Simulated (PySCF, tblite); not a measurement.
# CH4BF3O2Si: geometry, infrared bands and NMR shifts

Wanted: the infrared bands and NMR shifts of CH4BF3O2Si (`OB(O)[SiH2]C(F)(F)F`), by calculation.

The runs use tblite 0.8.0 and PySCF 2.14.0, with density-fitted response routines of our own; the level of theory stands in each step. All values are computed, except where a source is named. Atoms count from 0, in the outputs and in this text.

## (1) Starting geometry

12 atoms, charge 0, multiplicity 1; geometry from: force field or distance geometry start.

Bonds of the start (Å): O0–B1 1.45, B1–O2 1.46, B1–Si3 1.94, Si3–C4 1.86, C4–F5 1.38, C4–F6 1.37, C4–F7 1.40, O0–H8 1.00, O2–H9 0.97, Si3–H10 1.48, Si3–H11 1.46.

## (2) Optimising the geometry with GFN2-xTB

What the job is given:

```
{"job": {"kind": "relax", "xc": "GFN2-xTB", "basis": "xTB"}, "charge": 0, "multiplicity": 1}
O      1.269900     1.656100     0.536600
B      1.329100     0.244800     0.197700
O      2.221900    -0.319600    -0.807700
Si    -0.275600    -0.780800     0.589900
C     -1.605400    -0.069300    -0.502800
F     -2.146900    -1.087500    -1.256200
F     -2.513600     0.538800     0.331100
F     -1.050000     0.930800    -1.314500
H      0.435200     2.085100     0.182000
H      3.098200    -0.388800    -0.394700
H     -0.666700    -0.588600     2.008400
H     -0.095100    -2.221700     0.404200
```

Started as:

```
OMP_NUM_THREADS=1 python probes_run.py task.json out
```

The driver reads the jobs from task.json and runs them one after another.

What it wrote:

```text
step      E/eV     max force
  0    -802.30722    3.224
  1    -802.81411    2.087
  2    -803.20813    1.595
  3    -803.32316    1.290
  4    -803.44445    0.948
  5    -803.51714    1.187
  6    -803.64093    2.427
  7    -803.80767    0.989
  8    -803.88580    0.775
  9    -803.98980    1.836
 10    -804.05280    1.092
 11    -804.09911    0.789
 12    -804.14579    0.418
 13    -804.15250    0.258
 14    -804.15925    0.300
 15    -804.17339    0.335
 16    -804.18269    0.310
 17    -804.18949    0.232
 18    -804.19251    0.113
 19    -804.19402    0.100
 20    -804.19498    0.086
 21    -804.19595    0.096
 22    -804.19681    0.083
 23    -804.19763    0.090
 24    -804.19842    0.089
 25    -804.19921    0.085
 26    -804.19989    0.070
 27    -804.20037    0.066
 28    -804.20070    0.059
 29    -804.20103    0.075
 30    -804.20148    0.080
 31    -804.20211    0.104
 32    -804.20292    0.101
 33    -804.20384    0.094
 34    -804.20488    0.079
 35    -804.20609    0.093
 36    -804.20738    0.120
 37    -804.20844    0.098
 38    -804.20910    0.064
 39    -804.20948    0.053
 40    -804.20984    0.052
 41    -804.21024    0.057
 42    -804.21063    0.066
 43    -804.21104    0.058
 44    -804.21146    0.050
 45    -804.21184    0.051
 46    -804.21212    0.041
 47    -804.21234    0.040
 48    -804.21257    0.046
 49    -804.21284    0.056
 50    -804.21314    0.052
 51    -804.21343    0.050
 52    -804.21376    0.051
 53    -804.21420    0.095
 54    -804.21481    0.130
 55    -804.21556    0.126
 56    -804.21638    0.097
 57    -804.21721    0.087
 58    -804.21806    0.087
 59    -804.21889    0.094
 60    -804.21951    0.062
 61    -804.21997    0.072
 62    -804.22055    0.097
 63    -804.22143    0.159
 64    -804.22308    0.193
 65    -804.22722    0.199
 66    -804.22855    0.135
 67    -804.22978    0.156
 68    -804.23086    0.134
 69    -804.23291    0.139
 70    -804.23513    0.176
 71    -804.23815    0.239
 72    -804.23931    0.392
 73    -804.24224    0.170
 74    -804.24435    0.160
 75    -804.24659    0.128
 76    -804.24823    0.146
 77    -804.24972    0.162
 78    -804.25153    0.127
 79    -804.25490    0.129
 80    -804.25972    0.211
 81    -804.26022    0.229
 82    -804.26441    0.329
 83    -804.26650    0.145
 84    -804.26844    0.165
 85    -804.26981    0.105
 86    -804.27035    0.072
 87    -804.27089    0.072
 88    -804.27156    0.066
 89    -804.27234    0.075
 90    -804.27318    0.071
 91    -804.27373    0.049
 92    -804.27396    0.029
 93    -804.27403    0.017
 94    -804.27408    0.020
 95    -804.27414    0.028
 96    -804.27421    0.030
 97    -804.27430    0.030
 98    -804.27437    0.023
 99    -804.27443    0.017
100    -804.27446    0.016
101    -804.27447    0.010
102    -804.27448    0.008
```

Hardware: 1 thread of Arm Neoverse N1, shared host.

Along the way: (not every step is listed)

| step | energy from step 0 (eV) | largest force (eV/Å) |
| --- | --- | --- |
| 0 | 0.0000 | 3.2235 |
| 1 | -0.5069 | 2.0866 |
| 2 | -0.9009 | 1.5945 |
| 3 | -1.0159 | 1.2904 |
| 4 | -1.1372 | 0.9478 |
| 5 | -1.2099 | 1.1869 |
| 6 | -1.3337 | 2.4271 |
| 7 | -1.5005 | 0.9887 |
| 8 | -1.5786 | 0.7752 |
| 16 | -1.8755 | 0.3098 |
| 24 | -1.8912 | 0.0895 |
| 32 | -1.8957 | 0.1009 |
| 40 | -1.9026 | 0.0524 |
| 48 | -1.9053 | 0.0463 |
| 56 | -1.9092 | 0.0975 |
| 64 | -1.9159 | 0.1929 |
| 72 | -1.9321 | 0.3923 |
| 80 | -1.9525 | 0.2107 |
| 88 | -1.9643 | 0.0657 |
| 96 | -1.9670 | 0.0304 |
| 97 | -1.9671 | 0.0297 |
| 98 | -1.9671 | 0.0234 |
| 99 | -1.9672 | 0.0171 |
| 100 | -1.9672 | 0.0157 |
| 101 | -1.9672 | 0.0105 |
| 102 | -1.9673 | 0.0076 |

Distances of close pairs at the start and the end, largest changes first:

| bond | before (Å) | after (Å) | change (Å) |
| --- | --- | --- | --- |
| Si3–C4 | 1.862 | 1.975 | +0.113 |
| B1–O2 | 1.458 | 1.348 | -0.110 |
| O0–B1 | 1.453 | 1.351 | -0.102 |
| O0–H8 | 1.003 | 0.957 | -0.046 |
| B1–Si3 | 1.944 | 1.986 | +0.042 |
| C4–F7 | 1.403 | 1.366 | -0.036 |
| C4–F5 | 1.378 | 1.346 | -0.032 |
| C4–F6 | 1.375 | 1.344 | -0.030 |

The next job starts from the end point, and lists it.

## (3) Vibrational analysis with GFN2-xTB

What the job is given:

```
{"job": {"kind": "ir", "xc": "GFN2-xTB", "basis": "xTB"}, "charge": 0, "multiplicity": 1}
O      1.478338     1.420765    -0.519175
B      1.416400     0.208802     0.074244
O      2.576747    -0.350171     0.472912
Si    -0.194867    -0.886282     0.462022
C     -1.792253     0.015952    -0.270719
F     -2.345832    -0.633495    -1.311591
F     -2.776811     0.204743     0.625054
F     -1.494638     1.262195    -0.745586
H      0.672585     1.847114    -0.810470
H      3.365613     0.169600     0.297861
H     -0.592330    -1.052211     1.866531
H     -0.311753    -2.207697    -0.167110
```

What it wrote:

```text
mode    cm-1     km/mol
  1     -24.5      0.03
  2      40.2      1.85
  3     104.9      5.96
  4     202.4      0.30
  5     205.6      0.92
  6     240.2      0.51
  7     278.7     13.22
  8     372.7      9.12
  9     393.8     88.20
 10     448.8      8.72
 11     459.9      3.29
 12     511.7     17.65
 13     568.7     28.87
 14     605.6      6.01
 15     611.4     74.71
 16     643.8     12.51
 17     672.3    263.39
 18     711.3    235.55
 19     786.7    248.62
 20     952.3    232.49
 21     967.4    254.13
 22     984.7     30.67
 23    1039.1    204.78
 24    1132.9    101.33
 25    1218.0    258.98
 26    1269.8    309.93
 27    2240.4    366.00
 28    2252.9    143.37
 29    3562.7     13.05
 30    3623.2     48.34
```

Which atoms move in the most intense modes:

| cm⁻¹ | km/mol | atoms |
| --- | --- | --- |
| 672 | 263.4 | H9 78 %, O2 11 % |
| 711 | 235.6 | H10 41 %, H11 39 %, Si3 15 % |
| 787 | 248.6 | H11 48 %, H10 48 % |
| 952 | 232.5 | H8 48 %, H9 28 %, O0 11 % |
| 967 | 254.1 | H9 35 %, O2 24 %, H8 16 % |
| 1218 | 259.0 | B1 61 %, O0 18 %, H9 12 % |
| 1270 | 309.9 | B1 68 %, O2 18 % |
| 2240 | 366.0 | H10 76 %, H11 20 % |

## (4) NMR shieldings: PBE0/pcSseg-1

Settings changed since step 3:

```diff
@@ -1,2 +1,2 @@
-{"job": {"kind": "ir", "xc": "GFN2-xTB", "basis": "xTB"}, "charge": 0, "multiplicity": 1}
+{"job": {"kind": "nmr", "xc": "PBE0", "basis": "pcSseg-1"}, "charge": 0, "multiplicity": 1}
 O      1.478338     1.420765    -0.519175
```

With the program's defaults for keys left out, this is: GIAO PBE0/pcSseg-1 NMR shielding, non-relativistic, gas phase.

What it wrote:

```text
coarse grid: 11712 points
cycle   1  E = -803.9324261614  dE =  1.120e+00  |g| = 1.159e+00  |ddm| = 3.025e+00
cycle   2  E = -803.6619412519  dE =  2.705e-01  |g| = 1.739e+00  |ddm| = 1.556e+00
cycle   3  E = -804.1601621376  dE = -4.982e-01  |g| = 5.567e-02  |ddm| = 9.970e-01
cycle   4  E = -804.1607029455  dE = -5.408e-04  |g| = 2.518e-02  |ddm| = 6.239e-02
cycle   5  E = -804.1608249447  dE = -1.220e-04  |g| = 9.185e-03  |ddm| = 2.776e-02
cycle   6  E = -804.1608382018  dE = -1.326e-05  |g| = 2.690e-03  |ddm| = 7.186e-03
cycle   7  E = -804.1608395105  dE = -1.309e-06  |g| = 5.109e-04  |ddm| = 2.133e-03
final grid: 113064 points
cycle   8  E = -804.2443179750  dE = -4.598e-05  |g| = 8.169e-03  |ddm| = 1.826e-02
cycle   9  E = -804.2443065571  dE =  1.142e-05  |g| = 1.179e-02  |ddm| = 1.036e-02
cycle  10  E = -804.2443295962  dE = -2.304e-05  |g| = 4.132e-04  |ddm| = 6.108e-03
cycle  11  E = -804.2443296226  dE = -2.642e-08  |g| = 2.578e-04  |ddm| = 5.687e-04
cycle  12  E = -804.2443296344  dE = -1.181e-08  |g| = 9.018e-05  |ddm| = 2.282e-04
cycle  13  E = -804.2443296358  dE = -1.402e-09  |g| = 1.854e-05  |ddm| = 6.283e-05
cycle  14  E = -804.2443296359  dE = -5.844e-11  |g| = 2.911e-06  |ddm| = 1.426e-05
converged SCF energy = -804.2443296359

GIAO shielding tensors (ppm)
atom      isotropic    diamagn.    paramagn.     s11        s22        s33       span
  0 O      172.605     389.275    -216.670      9.092    244.673    264.050    254.958
  1 B       72.498     197.473    -124.975     58.955     62.934     95.605     36.650
  2 O      187.202     385.362    -198.160     62.451    230.266    268.889    206.438
  3 Si     418.086     880.556    -462.470    378.187    397.613    478.457    100.270
  4 C       44.675     249.240    -204.564     38.184     41.268     54.574     16.390
  5 F      227.885     472.964    -245.079    131.173    231.068    321.413    190.240
  6 F      227.845     472.356    -244.510    133.594    228.951    320.991    187.397
  7 F      245.245     477.562    -232.317    141.402    247.322    347.010    205.607
  8 H       25.445      33.126      -7.681     18.697     24.505     33.134     14.436
  9 H       26.703      29.349      -2.646     21.765     21.892     36.452     14.687
 10 H       27.519      28.495      -0.977     23.879     26.726     31.951      8.072
 11 H       27.532      28.459      -0.928     23.885     26.709     32.001      8.116
```

It took 36 s on 1 thread of Arm Neoverse N1, shared host; peak memory 0.73 GiB.

Shifts follow as δ = σ(reference) − σ, with reference shieldings (ppm) from runs at the same level and on the same kind of geometry: ¹H TMS 31.72, ¹³C TMS 186.9, ²⁹Si TMS 349.2, ¹⁹F CFCl3 170.9, ¹⁷O H2O 336.1, ¹¹B BF3·OEt2 100.1. The references are single molecules in the gas phase, so shifts against H2O, NH3, PH3, H3PO4 or CFCl3 are not on the usual liquid scales and can be off by tens of ppm. Atoms listed in one row are averaged.

| atoms | environment | σ (ppm) | δ (ppm) | δ scaled to CDCl3 |
| --- | --- | --- | --- | --- |
| C4 | CF3 carbon | 44.7 | 142.2 | 136.9 |
| H8, H9 | hydrogen on an oxygen bonded to B | 26.07 | 5.64 | – |
| H10, H11 | hydrogen on a silicon bonded to C, B | 27.53 | 4.19 | – |
| O0, O2 | oxygen bonded to B, H | 179.9 | 156.2 | – |
| B1 | boron bonded to 2 O, Si | 72.5 | 27.6 | – |
| Si3 | silicon bonded to C, B, 2 H | 418.1 | -68.9 | – |
| F5, F6, F7 | fluorine of a CF3 group | 233.7 | -62.7 | – |

The scaled column applies a straight-line fit of computed shieldings to shifts measured in CDCl3, and one for carbons that bear F (root-mean-square error 0.16 ppm for H, 1.9 ppm for C).

Charges from the same density, by scheme (e):

| atoms | Mulliken | IAO | Hirshfeld | ESP fit |
| --- | --- | --- | --- | --- |
| O0, O2 | -0.40 | -0.53 | -0.25 | -0.64 |
| B1 | 0.31 | 0.27 | 0.17 | 0.50 |
| Si3 | 0.39 | 0.52 | 0.26 | 0.19 |
| C4 | 0.52 | 0.56 | 0.17 | 0.29 |
| F5, F6, F7 | -0.28 | -0.29 | -0.11 | -0.16 |

Mayer bond orders: O0–B1 1.23, B1–O2 1.25, B1–Si3 0.92, Si3–C4 0.79, C4–F5 0.98, C4–F6 0.98, C4–F7 0.92.

## (5) Results

| quantity | value |
| --- | --- |
| strongest single infrared mode (GFN2-xTB) | 2240 cm⁻¹, 366 km/mol |
| zero-point energy (GFN2-xTB) | 38.7 kcal/mol |
| ¹³C shifts against TMS (PBE0/pcSseg-1) | 142.2 ppm |
| ¹H shifts against TMS (PBE0/pcSseg-1, means over atoms taken as alike) | 5.64, 4.19 ppm |
| ¹⁷O shifts against H2O (PBE0/pcSseg-1, means over atoms taken as alike) | 156.2 ppm |
| ¹¹B shifts against BF3·OEt2 (PBE0/pcSseg-1) | 27.6 ppm |
| ²⁹Si shifts against TMS (PBE0/pcSseg-1) | -68.9 ppm |
| ¹⁹F shifts against CFCl3 (PBE0/pcSseg-1, means over atoms taken as alike) | -62.7 ppm |

**Reading.** Relaxing lowered the energy by 1.967 eV in 102 steps; the close pair that moved most is Si3–C4, from 1.862 to 1.975 Å. The lowest mode is imaginary (24i cm⁻¹), so the xTB geometry is not a minimum. The strongest single mode, at 2240 cm⁻¹, moves mainly H10. Unscaled tight-binding wavenumbers are off by several per cent, some by more. Its intensities can rank the bands wrongly. At PBE0/pcSseg-1: Shielding is most anisotropic at O0, O2 (span 231 ppm, paramagnetic term -207 ppm).
